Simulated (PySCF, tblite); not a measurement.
# C₄H₅N₃S: a rotation path, then NMR shifts on frames

Aim: move C₄H₅N₃S (`CSc1ccnnn1`) away from its starting geometry and see how NMR shifts follow the geometry.

Programs: tblite 0.8.0 and PySCF 2.14.0, with density-fitted response routines of our own. Each step states its level of theory. These are calculated values for one molecule in the gas phase, unless marked as measured. Atoms are numbered from 0 throughout.

## (1) Starting geometry

13 atoms, charge 0, multiplicity 1; geometry from: GFN2-xTB.

Bonds of the start (Å): C0–S1 1.81, S1–C2 1.74, C2–C3 1.40, C3–C4 1.38, C4–N5 1.33, N5–N6 1.28, N6–N7 1.29, N7–C2 1.33, C0–H8 1.09, C0–H9 1.08, C0–H10 1.08, C3–H11 1.08, C4–H12 1.08.

## (2) A band between two rotamers with GFN2-xTB

The job: settings as JSON, then the geometry in Å.

```
{"job": {"kind": "neb", "xc": "GFN2-xTB", "basis": "xTB", "atoms": [7, 2, 1, 0], "turn": 120}, "charge": 0, "multiplicity": 1}
C     -2.519380    -0.191959     0.426346
S     -1.489879    -0.085715    -1.061855
C      0.079920     0.102478    -0.339811
C      1.233269     0.227806    -1.126383
C      2.404663     0.369229    -0.411597
N      2.407984     0.382992     0.922815
N      1.306014     0.262800     1.569475
N      0.162521     0.125204     0.991506
H     -3.542428    -0.313282     0.085617
H     -2.406351     0.721302     1.000735
H     -2.201258    -1.045056     1.016105
H      1.191040     0.212305    -2.203144
H      3.369498     0.475199    -0.887536
```

Level: GFN2-xTB climbing-image nudged elastic band, gas phase.

Run with:

```sh
$ OMP_NUM_THREADS=1 python probes_run.py task.json out
```

One launch serves the whole session: the jobs run in the order shown.

What it wrote:

```text
image   E - E0 / eV
  0      -0.0000
  1       0.0471
  2       0.1745
  3       0.3316
  4       0.4224
  5       0.3889
  6       0.3049
  7       0.2264
  8       0.1978
```

The final band, with the dihedral N7–C2–S1–C0:

| image | dihedral (°) | energy (eV) | energy (kcal/mol) |
| --- | --- | --- | --- |
| 0 | 0 | 0.000 | 0.0 |
| 1 | 20 | 0.047 | 1.1 |
| 2 | 41 | 0.174 | 4.0 |
| 3 | 66 | 0.332 | 7.6 |
| 4 | 93 | 0.422 | 9.7 |
| 5 | 118 | 0.389 | 9.0 |
| 6 | 143 | 0.305 | 7.0 |
| 7 | 163 | 0.226 | 5.2 |
| 8 | 181 | 0.198 | 4.6 |

## (3) NMR shieldings: image 0, PBE0/pcSseg-1

The job: settings as JSON, then the geometry in Å.

```
{"job": {"kind": "nmr", "xc": "PBE0", "basis": "pcSseg-1", "pop": false}, "charge": 0, "multiplicity": 1}
C     -2.519400    -0.192000     0.426300
S     -1.489900    -0.085700    -1.061900
C      0.079900     0.102500    -0.339800
C      1.233300     0.227800    -1.126400
C      2.404700     0.369200    -0.411600
N      2.408000     0.383000     0.922800
N      1.306000     0.262800     1.569500
N      0.162500     0.125200     0.991500
H     -3.542400    -0.313300     0.085600
H     -2.406400     0.721300     1.000700
H     -2.201300    -1.045100     1.016100
H      1.191000     0.212300    -2.203100
H      3.369500     0.475200    -0.887500
```

With the program's defaults for keys left out, this is: GIAO PBE0/pcSseg-1 NMR shielding, non-relativistic, gas phase.

What it wrote:

```text
coarse grid: 12256 points
cycle   1  E = -717.1628890337  dE =  1.493e+00  |g| = 3.946e-01  |ddm| = 3.728e+00
cycle   2  E = -717.1604168489  dE =  2.472e-03  |g| = 4.032e-01  |ddm| = 6.982e-01
cycle   3  E = -717.1919748965  dE = -3.156e-02  |g| = 1.267e-01  |ddm| = 3.972e-01
cycle   4  E = -717.1952207563  dE = -3.246e-03  |g| = 4.332e-02  |ddm| = 1.307e-01
cycle   5  E = -717.1956512700  dE = -4.305e-04  |g| = 1.226e-02  |ddm| = 4.888e-02
cycle   6  E = -717.1956795688  dE = -2.830e-05  |g| = 4.711e-03  |ddm| = 1.205e-02
cycle   7  E = -717.1956843232  dE = -4.754e-06  |g| = 6.960e-04  |ddm| = 4.124e-03
final grid: 116416 points
cycle   8  E = -717.2418099034  dE = -2.754e-05  |g| = 8.346e-03  |ddm| = 3.945e-02
cycle   9  E = -717.2417978783  dE =  1.203e-05  |g| = 1.070e-02  |ddm| = 1.936e-02
cycle  10  E = -717.2418269021  dE = -2.902e-05  |g| = 1.351e-03  |ddm| = 1.221e-02
cycle  11  E = -717.2418273593  dE = -4.572e-07  |g| = 4.376e-04  |ddm| = 1.678e-03
cycle  12  E = -717.2418274056  dE = -4.632e-08  |g| = 9.142e-05  |ddm| = 4.718e-04
cycle  13  E = -717.2418274070  dE = -1.410e-09  |g| = 4.636e-05  |ddm| = 1.127e-04
cycle  14  E = -717.2418274074  dE = -4.302e-10  |g| = 1.322e-05  |ddm| = 4.285e-05
converged SCF energy = -717.2418274074

GIAO shielding tensors (ppm)
atom      isotropic    diamagn.    paramagn.     s11        s22        s33       span
  0 C      167.335     249.982     -82.647    160.288    162.340    179.376     19.088
  1 S      469.983    1057.060    -587.076    290.543    398.017    721.391    430.848
  2 C       15.266     257.584    -242.318    -86.312    -12.936    145.046    231.358
  3 C       65.908     256.288    -190.380    -47.572     69.663    175.634    223.206
  4 C       37.857     249.461    -211.604    -88.857     46.066    156.362    245.219
  5 N     -149.304     324.674    -473.978   -483.924   -221.696    257.707    741.631
  6 N     -267.905     311.666    -579.570   -763.634   -239.193    199.112    962.746
  7 N     -145.881     328.196    -474.077   -454.142   -227.023    243.522    697.664
  8 H       29.502      27.854       1.648     24.639     26.998     36.869     12.230
  9 H       28.499      29.919      -1.420     23.549     25.710     36.237     12.689
 10 H       28.504      30.073      -1.570     23.554     25.714     36.243     12.690
 11 H       24.513      31.540      -7.028     20.988     22.474     30.077      9.089
 12 H       22.981      28.123      -5.142     20.031     20.318     28.593      8.563
```

Run time: 41 s. Hardware: 1 thread of Intel Xeon at 2.50GHz, shared host; peak memory 0.75 GiB.

The references, computed at this level on geometries of the same kind, shield at (ppm): 1H TMS 31.72, 13C TMS 186.9, 15N NH3 267.7, 33S CS2 504. Their shielding less the atom's gives the shift. The references are single molecules in the gas phase, so shifts against H2O, NH3, PH3, H3PO4 or CFCl3 are not on the usual liquid scales and can be off by tens of ppm. Each atom is listed at this fixed geometry, with no averaging over motion; a spectrum would average atoms that exchange fast.

| atoms | environment | σ (ppm) | δ (ppm) |
| --- | --- | --- | --- |
| C2 | aromatic carbon bearing sulfur | 15.3 | 171.7 |
| C4 | aromatic CH next to a ring nitrogen | 37.9 | 149.1 |
| C3 | aromatic CH | 65.9 | 121.0 |
| C0 | methyl carbon bonded to S | 167.3 | 19.6 |
| H12 | hydrogen on an aromatic CH next to a ring nitrogen | 22.98 | 8.74 |
| H11 | hydrogen on an aromatic CH | 24.51 | 7.20 |
| H9 | hydrogen on a methyl carbon bonded to S | 28.50 | 3.22 |
| H10 | hydrogen on a methyl carbon bonded to S | 28.50 | 3.21 |
| H8 | hydrogen on a methyl carbon bonded to S | 29.50 | 2.22 |
| S1 | sulfide sulfur | 470 | 34 |
| N6 | pyridine-type ring nitrogen | -267.9 | 535.6 |
| N5 | pyridine-type ring nitrogen | -149.3 | 417.0 |
| N7 | pyridine-type ring nitrogen | -145.9 | 413.6 |

Ring of atoms C2, C3, C4, N5, N6, N7: NICS(0) -2.6, NICS(1) -10.0, NICS(1)zz -23.4 ppm (means of both faces).

## (4) Shielding tensors: image 2, PBE0/pcSseg-1

The job: settings as JSON, then the geometry in Å.

```
{"job": {"kind": "nmr", "xc": "PBE0", "basis": "pcSseg-1", "pop": false}, "charge": 0, "multiplicity": 1}
C     -2.495900    -0.014600     0.356500
S     -1.424500    -0.673200    -0.953400
C      0.139900    -0.286700    -0.260700
C      1.153100     0.241200    -1.063800
C      2.312300     0.568400    -0.389300
N      2.461100     0.279500     0.902400
N      1.487300    -0.235300     1.563900
N      0.334500    -0.476900     1.042300
H     -3.513900    -0.264900     0.077800
H     -2.368400     1.064300     0.375200
H     -2.226200    -0.456200     1.309000
H      0.997700     0.420300    -2.114100
H      3.138800     1.077300    -0.863400
```

Method: GIAO PBE0/pcSseg-1 NMR shielding, non-relativistic, gas phase.

What it wrote:

```text
coarse grid: 12256 points
cycle   1  E = -717.1562709109  dE =  1.489e+00  |g| = 3.949e-01  |ddm| = 3.715e+00
cycle   2  E = -717.1556838795  dE =  5.870e-04  |g| = 3.947e-01  |ddm| = 7.112e-01
cycle   3  E = -717.1858962149  dE = -3.021e-02  |g| = 1.226e-01  |ddm| = 4.058e-01
cycle   4  E = -717.1889330000  dE = -3.037e-03  |g| = 4.178e-02  |ddm| = 1.320e-01
cycle   5  E = -717.1893318229  dE = -3.988e-04  |g| = 1.283e-02  |ddm| = 4.866e-02
cycle   6  E = -717.1893637624  dE = -3.194e-05  |g| = 4.787e-03  |ddm| = 1.281e-02
cycle   7  E = -717.1893686294  dE = -4.867e-06  |g| = 7.584e-04  |ddm| = 4.436e-03
final grid: 116416 points
cycle   8  E = -717.2356224738  dE = -2.551e-05  |g| = 8.016e-03  |ddm| = 3.539e-02
cycle   9  E = -717.2356135067  dE =  8.967e-06  |g| = 9.930e-03  |ddm| = 1.778e-02
cycle  10  E = -717.2356380741  dE = -2.457e-05  |g| = 1.125e-03  |ddm| = 1.068e-02
cycle  11  E = -717.2356383768  dE = -3.027e-07  |g| = 4.263e-04  |ddm| = 1.446e-03
cycle  12  E = -717.2356384212  dE = -4.448e-08  |g| = 7.514e-05  |ddm| = 4.600e-04
cycle  13  E = -717.2356384223  dE = -1.045e-09  |g| = 3.615e-05  |ddm| = 1.001e-04
cycle  14  E = -717.2356384225  dE = -2.403e-10  |g| = 1.512e-05  |ddm| = 4.052e-05
converged SCF energy = -717.2356384225

GIAO shielding tensors (ppm)
atom      isotropic    diamagn.    paramagn.     s11        s22        s33       span
  0 C      165.297     250.691     -85.393    149.031    159.359    187.502     38.471
  1 S      484.232    1056.824    -572.592    313.699    403.845    735.152    421.453
  2 C       12.677     256.709    -244.032    -95.444     -6.670    140.146    235.590
  3 C       60.621     257.090    -196.469    -55.015     65.135    171.743    226.757
  4 C       36.792     249.958    -213.166    -90.595     45.381    155.590    246.185
  5 N     -155.687     324.535    -480.222   -511.201   -216.498    260.638    771.839
  6 N     -267.516     311.942    -579.459   -762.065   -239.948    199.463    961.528
  7 N     -162.665     326.367    -489.032   -508.706   -221.409    242.120    750.826
  8 H       29.514      28.207       1.307     25.021     26.505     37.016     11.995
  9 H       29.171      30.215      -1.045     23.706     27.567     36.239     12.532
 10 H       27.650      29.831      -2.181     21.719     26.189     35.042     13.323
 11 H       24.370      31.971      -7.601     20.962     22.067     30.081      9.119
 12 H       22.916      28.350      -5.433     19.827     20.287     28.636      8.809
```

It took 42 s on 1 thread of Intel Xeon at 2.50GHz, shared host; peak memory 0.88 GiB.

In short: δ C2 174.2, C4 150.1, C3 126.3, C0 21.6, H12 8.80, H11 7.35 ppm.

## (5) Nuclear shieldings: image 4, PBE0/pcSseg-1

The job: settings as JSON, then the geometry in Å.

```
{"job": {"kind": "nmr", "xc": "PBE0", "basis": "pcSseg-1", "pop": false}, "charge": 0, "multiplicity": 1}
C     -2.400100     0.137600     0.158800
S     -1.403700    -1.201700    -0.572700
C      0.195100    -0.575500    -0.068800
C      0.897700     0.332700    -0.852800
C      2.127000     0.709300    -0.329500
N      2.561000     0.217000     0.822900
N      1.839400    -0.612400     1.490700
N      0.683900    -1.012100     1.079800
H     -3.434300    -0.103700    -0.063600
H     -2.130900     1.086300    -0.296500
H     -2.241500     0.157600     1.233000
H      0.516600     0.700900    -1.791400
H      2.785400     1.407300    -0.827500
```

Level: GIAO PBE0/pcSseg-1 NMR shielding, non-relativistic, gas phase.

What it wrote:

```text
coarse grid: 12256 points
cycle   1  E = -717.1484871397  dE =  1.466e+00  |g| = 4.011e-01  |ddm| = 3.723e+00
cycle   2  E = -717.1504897510  dE = -2.003e-03  |g| = 3.912e-01  |ddm| = 8.291e-01
cycle   3  E = -717.1802160355  dE = -2.973e-02  |g| = 1.199e-01  |ddm| = 4.439e-01
cycle   4  E = -717.1831234946  dE = -2.907e-03  |g| = 3.674e-02  |ddm| = 1.253e-01
cycle   5  E = -717.1834177289  dE = -2.942e-04  |g| = 1.411e-02  |ddm| = 4.582e-02
cycle   6  E = -717.1834588164  dE = -4.109e-05  |g| = 4.797e-03  |ddm| = 1.434e-02
cycle   7  E = -717.1834636713  dE = -4.855e-06  |g| = 9.234e-04  |ddm| = 5.028e-03
final grid: 116416 points
cycle   8  E = -717.2286428219  dE = -2.570e-05  |g| = 7.947e-03  |ddm| = 3.322e-02
cycle   9  E = -717.2286359630  dE =  6.859e-06  |g| = 9.516e-03  |ddm| = 1.682e-02
cycle  10  E = -717.2286581501  dE = -2.219e-05  |g| = 8.157e-04  |ddm| = 9.512e-03
cycle  11  E = -717.2286582974  dE = -1.473e-07  |g| = 3.323e-04  |ddm| = 1.028e-03
cycle  12  E = -717.2286583213  dE = -2.389e-08  |g| = 1.089e-04  |ddm| = 3.945e-04
cycle  13  E = -717.2286583240  dE = -2.779e-09  |g| = 3.045e-05  |ddm| = 1.274e-04
cycle  14  E = -717.2286583243  dE = -2.256e-10  |g| = 9.647e-06  |ddm| = 4.324e-05
converged SCF energy = -717.2286583243

GIAO shielding tensors (ppm)
atom      isotropic    diamagn.    paramagn.     s11        s22        s33       span
  0 C      159.252     250.021     -90.770    141.799    152.387    183.569     41.770
  1 S      461.309    1056.058    -594.749    241.601    409.147    733.181    491.580
  2 C       15.335     255.264    -239.929    -99.642     10.682    134.964    234.605
  3 C       55.306     256.844    -201.539    -61.998     60.952    166.963    228.961
  4 C       33.095     250.408    -217.313    -97.609     43.906    152.989    250.598
  5 N     -170.774     324.115    -494.890   -545.364   -230.034    263.076    808.440
  6 N     -275.799     310.842    -586.641   -772.796   -244.176    189.575    962.371
  7 N     -183.038     324.333    -507.371   -544.133   -229.190    224.208    768.341
  8 H       29.302      28.248       1.054     25.106     25.557     37.244     12.138
  9 H       29.378      30.595      -1.216     24.008     28.375     35.752     11.743
 10 H       28.898      29.771      -0.873     23.632     27.676     35.385     11.753
 11 H       24.017      32.222      -8.205     20.564     21.380     30.109      9.545
 12 H       22.544      28.591      -6.047     19.359     19.509     28.765      9.406
```

Wall time 39 s (1 thread of Intel Xeon at 2.50GHz, shared host); peak memory 0.79 GiB.

In short: δ C2 171.6, C4 153.8, C3 131.6, C0 27.7, H12 9.17, H11 7.70 ppm.

## (6) NMR shieldings: image 6, PBE0/pcSseg-1

The job: settings as JSON, then the geometry in Å.

```
{"job": {"kind": "nmr", "xc": "PBE0", "basis": "pcSseg-1", "pop": false}, "charge": 0, "multiplicity": 1}
C     -2.369600     0.225400    -0.060800
S     -1.414100    -1.324300     0.037300
C      0.218700    -0.695000     0.154900
C      0.698400     0.415300    -0.544700
C      1.997000     0.775500    -0.233800
N      2.701000     0.115100     0.680500
N      2.216000    -0.954600     1.209000
N      1.031200    -1.380100     0.959900
H     -3.409000    -0.067000    -0.167200
H     -2.065300     0.820400    -0.913600
H     -2.233600     0.772300     0.867900
H      0.122900     0.940700    -1.289100
H      2.501900     1.599600    -0.718000
```

Level: GIAO PBE0/pcSseg-1 NMR shielding, non-relativistic, gas phase.

What it wrote:

```text
coarse grid: 12256 points
cycle   1  E = -717.1506070831  dE =  1.488e+00  |g| = 4.002e-01  |ddm| = 3.722e+00
cycle   2  E = -717.1524434247  dE = -1.836e-03  |g| = 3.925e-01  |ddm| = 7.963e-01
cycle   3  E = -717.1815698970  dE = -2.913e-02  |g| = 1.288e-01  |ddm| = 4.221e-01
cycle   4  E = -717.1849662808  dE = -3.396e-03  |g| = 3.954e-02  |ddm| = 1.347e-01
cycle   5  E = -717.1853144023  dE = -3.481e-04  |g| = 1.469e-02  |ddm| = 4.972e-02
cycle   6  E = -717.1853592326  dE = -4.483e-05  |g| = 4.034e-03  |ddm| = 1.357e-02
cycle   7  E = -717.1853626141  dE = -3.382e-06  |g| = 1.036e-03  |ddm| = 4.254e-03
final grid: 116416 points
cycle   8  E = -717.2314090876  dE = -2.648e-05  |g| = 8.226e-03  |ddm| = 3.664e-02
cycle   9  E = -717.2313995721  dE =  9.515e-06  |g| = 1.025e-02  |ddm| = 1.835e-02
cycle  10  E = -717.2314255963  dE = -2.602e-05  |g| = 1.052e-03  |ddm| = 1.112e-02
cycle  11  E = -717.2314258295  dE = -2.332e-07  |g| = 4.562e-04  |ddm| = 1.417e-03
cycle  12  E = -717.2314258765  dE = -4.701e-08  |g| = 9.334e-05  |ddm| = 5.049e-04
cycle  13  E = -717.2314258784  dE = -1.902e-09  |g| = 3.231e-05  |ddm| = 1.113e-04
cycle  14  E = -717.2314258787  dE = -2.401e-10  |g| = 1.128e-05  |ddm| = 3.949e-05
converged SCF energy = -717.2314258787

GIAO shielding tensors (ppm)
atom      isotropic    diamagn.    paramagn.     s11        s22        s33       span
  0 C      165.695     251.820     -86.125    146.472    162.962    187.650     41.179
  1 S      474.030    1055.503    -581.474    325.322    423.245    673.522    348.199
  2 C       11.786     254.742    -242.956    -93.830     -3.086    132.272    226.102
  3 C       64.427     257.636    -193.209    -51.711     62.679    182.312    234.023
  4 C       35.426     249.506    -214.081    -93.497     45.844    153.929    247.426
  5 N     -154.248     324.004    -478.252   -503.227   -220.503    260.987    764.214
  6 N     -264.608     309.372    -573.980   -759.767   -234.760    200.702    960.469
  7 N     -166.259     323.977    -490.236   -519.276   -215.895    236.393    755.669
  8 H       29.378      28.329       1.049     24.712     26.439     36.983     12.271
  9 H       29.069      31.231      -2.162     23.671     27.834     35.700     12.029
 10 H       29.161      30.375      -1.214     24.210     27.256     36.016     11.807
 11 H       24.570      33.280      -8.710     20.991     21.467     31.252     10.261
 12 H       22.863      28.841      -5.978     19.722     19.956     28.911      9.189
```

It took 39 s on 1 thread of Intel Xeon at 2.50GHz, shared host; peak memory 0.85 GiB.

This run: δ C2 175.1, C4 151.5, C3 122.5, C0 21.2, H12 8.85, H11 7.15 ppm.

## (7) NMR shieldings: image 8, PBE0/pcSseg-1

The job: settings as JSON, then the geometry in Å.

```
{"job": {"kind": "nmr", "xc": "PBE0", "basis": "pcSseg-1", "pop": false}, "charge": 0, "multiplicity": 1}
C     -2.387600     0.181900    -0.245500
S     -1.434100    -1.149800     0.552700
C      0.213100    -0.606100     0.401300
C      0.633600     0.591900    -0.185300
C      2.005200     0.771000    -0.204900
N      2.837700    -0.127500     0.311100
N      2.366700    -1.197700     0.855500
N      1.112700    -1.456500     0.909400
H     -3.421300    -0.147000    -0.216900
H     -2.071000     0.302200    -1.276800
H     -2.282300     1.106300     0.314200
H     -0.040900     1.325700    -0.593400
H      2.463800     1.649000    -0.639000
```

With the program's defaults for keys left out, this is: GIAO PBE0/pcSseg-1 NMR shielding, non-relativistic, gas phase.

What it wrote:

```text
coarse grid: 12256 points
cycle   1  E = -717.1558954675  dE =  1.488e+00  |g| = 3.996e-01  |ddm| = 3.733e+00
cycle   2  E = -717.1573185778  dE = -1.423e-03  |g| = 3.945e-01  |ddm| = 7.755e-01
cycle   3  E = -717.1863820201  dE = -2.906e-02  |g| = 1.334e-01  |ddm| = 4.072e-01
cycle   4  E = -717.1900499360  dE = -3.668e-03  |g| = 4.114e-02  |ddm| = 1.392e-01
cycle   5  E = -717.1904252204  dE = -3.753e-04  |g| = 1.450e-02  |ddm| = 5.005e-02
cycle   6  E = -717.1904680684  dE = -4.285e-05  |g| = 3.789e-03  |ddm| = 1.262e-02
cycle   7  E = -717.1904710414  dE = -2.973e-06  |g| = 1.041e-03  |ddm| = 3.909e-03
final grid: 116416 points
cycle   8  E = -717.2365911614  dE = -3.044e-05  |g| = 8.458e-03  |ddm| = 4.285e-02
cycle   9  E = -717.2365801172  dE =  1.104e-05  |g| = 1.071e-02  |ddm| = 1.915e-02
cycle  10  E = -717.2366087073  dE = -2.859e-05  |g| = 1.200e-03  |ddm| = 1.186e-02
cycle  11  E = -717.2366090265  dE = -3.193e-07  |g| = 4.785e-04  |ddm| = 1.610e-03
cycle  12  E = -717.2366090780  dE = -5.147e-08  |g| = 1.014e-04  |ddm| = 5.286e-04
cycle  13  E = -717.2366090803  dE = -2.268e-09  |g| = 3.205e-05  |ddm| = 1.234e-04
cycle  14  E = -717.2366090805  dE = -2.390e-10  |g| = 9.908e-06  |ddm| = 3.524e-05
converged SCF energy = -717.2366090805

GIAO shielding tensors (ppm)
atom      isotropic    diamagn.    paramagn.     s11        s22        s33       span
  0 C      169.429     252.710     -83.281    160.583    163.581    184.122     23.539
  1 S      459.692    1055.483    -595.791    316.173    422.991    639.910    323.737
  2 C       11.236     254.707    -243.470    -91.063     -8.519    133.292    224.355
  3 C       71.085     257.583    -186.498    -46.833     72.250    187.840    234.672
  4 C       35.425     248.976    -213.550    -93.039     45.225    154.090    247.129
  5 N     -146.132     324.050    -470.182   -477.655   -219.582    258.843    736.498
  6 N     -265.627     308.781    -574.408   -757.192   -237.440    197.751    954.943
  7 N     -160.070     323.816    -483.886   -501.150   -215.609    236.549    737.699
  8 H       29.273      28.151       1.121     24.310     26.620     36.888     12.578
  9 H       29.384      31.163      -1.778     24.990     26.832     36.331     11.341
 10 H       29.306      30.835      -1.529     24.830     26.596     36.492     11.662
 11 H       25.006      34.364      -9.358     20.987     22.125     31.906     10.919
 12 H       22.898      28.781      -5.883     19.707     19.945     29.042      9.335
```

It took 45 s on 1 thread of Intel Xeon at 2.50GHz, shared host; peak memory 0.87 GiB.

Key values: δ C2 175.7, C4 151.5, C3 115.8, C0 17.5, H12 8.82, H11 6.71 ppm.

## (8) Run by run: NMR shifts

Shifts (ppm) of some atoms, chosen among heavy atoms and hydrogens apart, with basis size and wall time:

| frame | C3 | H11 | H10 | S1 | N6 | N5 | N7 | functions | time |
| --- | --- | --- | --- | --- | --- | --- | --- | --- | --- |
| image 0 | 121.0 | 7.20 | 3.21 | 34 | 535.6 | 417.0 | 413.6 | 168 | 41 s |
| image 2 | 126.3 | 7.35 | 4.07 | 19 | 535.2 | 423.4 | 430.4 | 168 | 42 s |
| image 4 | 131.6 | 7.70 | 2.82 | 42 | 543.5 | 438.5 | 450.8 | 168 | 39 s |
| image 6 | 122.5 | 7.15 | 2.56 | 30 | 532.3 | 422.0 | 434.0 | 168 | 39 s |
| image 8 | 115.8 | 6.71 | 2.41 | 44 | 533.4 | 413.9 | 427.8 | 168 | 45 s |

## (9) Summary of results

```
                                       quantity                               value
                                        barrier  0.422 eV (9.7 kcal/mol) at image 4
                          end to end (GFN2-xTB)                            0.198 eV
13C shifts against TMS (PBE0/pcSseg-1, image 0)       171.7, 149.1, 121.0, 19.6 ppm
 1H shifts against TMS (PBE0/pcSseg-1, image 0)    8.74, 7.20, 3.22, 3.21, 2.22 ppm
33S shifts against CS2 (PBE0/pcSseg-1, image 0)                              34 ppm
15N shifts against NH3 (PBE0/pcSseg-1, image 0)             535.6, 417.0, 413.6 ppm
                       range of the shift of N7                  413.6 to 450.8 ppm
```

**Reading.** Along the band the dihedral turns by 181°, and the top (dihedral 93°) lies 9.7 kcal/mol above the start (GFN2-xTB, rough), so at room temperature this motion is fast. The top was not checked by a frequency run. Shifts at one fixed geometry are not the observed spectrum, which averages over the motion. In the first frame run (image 0): The widest tensor belongs to N6: span 963 ppm, with a paramagnetic part of -580 ppm. NICS(1)zz of -23 ppm above the planar ring from C2 marks a diatropic (aromatic) ring current. In ppm, N7 moves most: its shift spreads over 37.2 ppm, from 413.6 (image 0) to 450.8 (image 4).
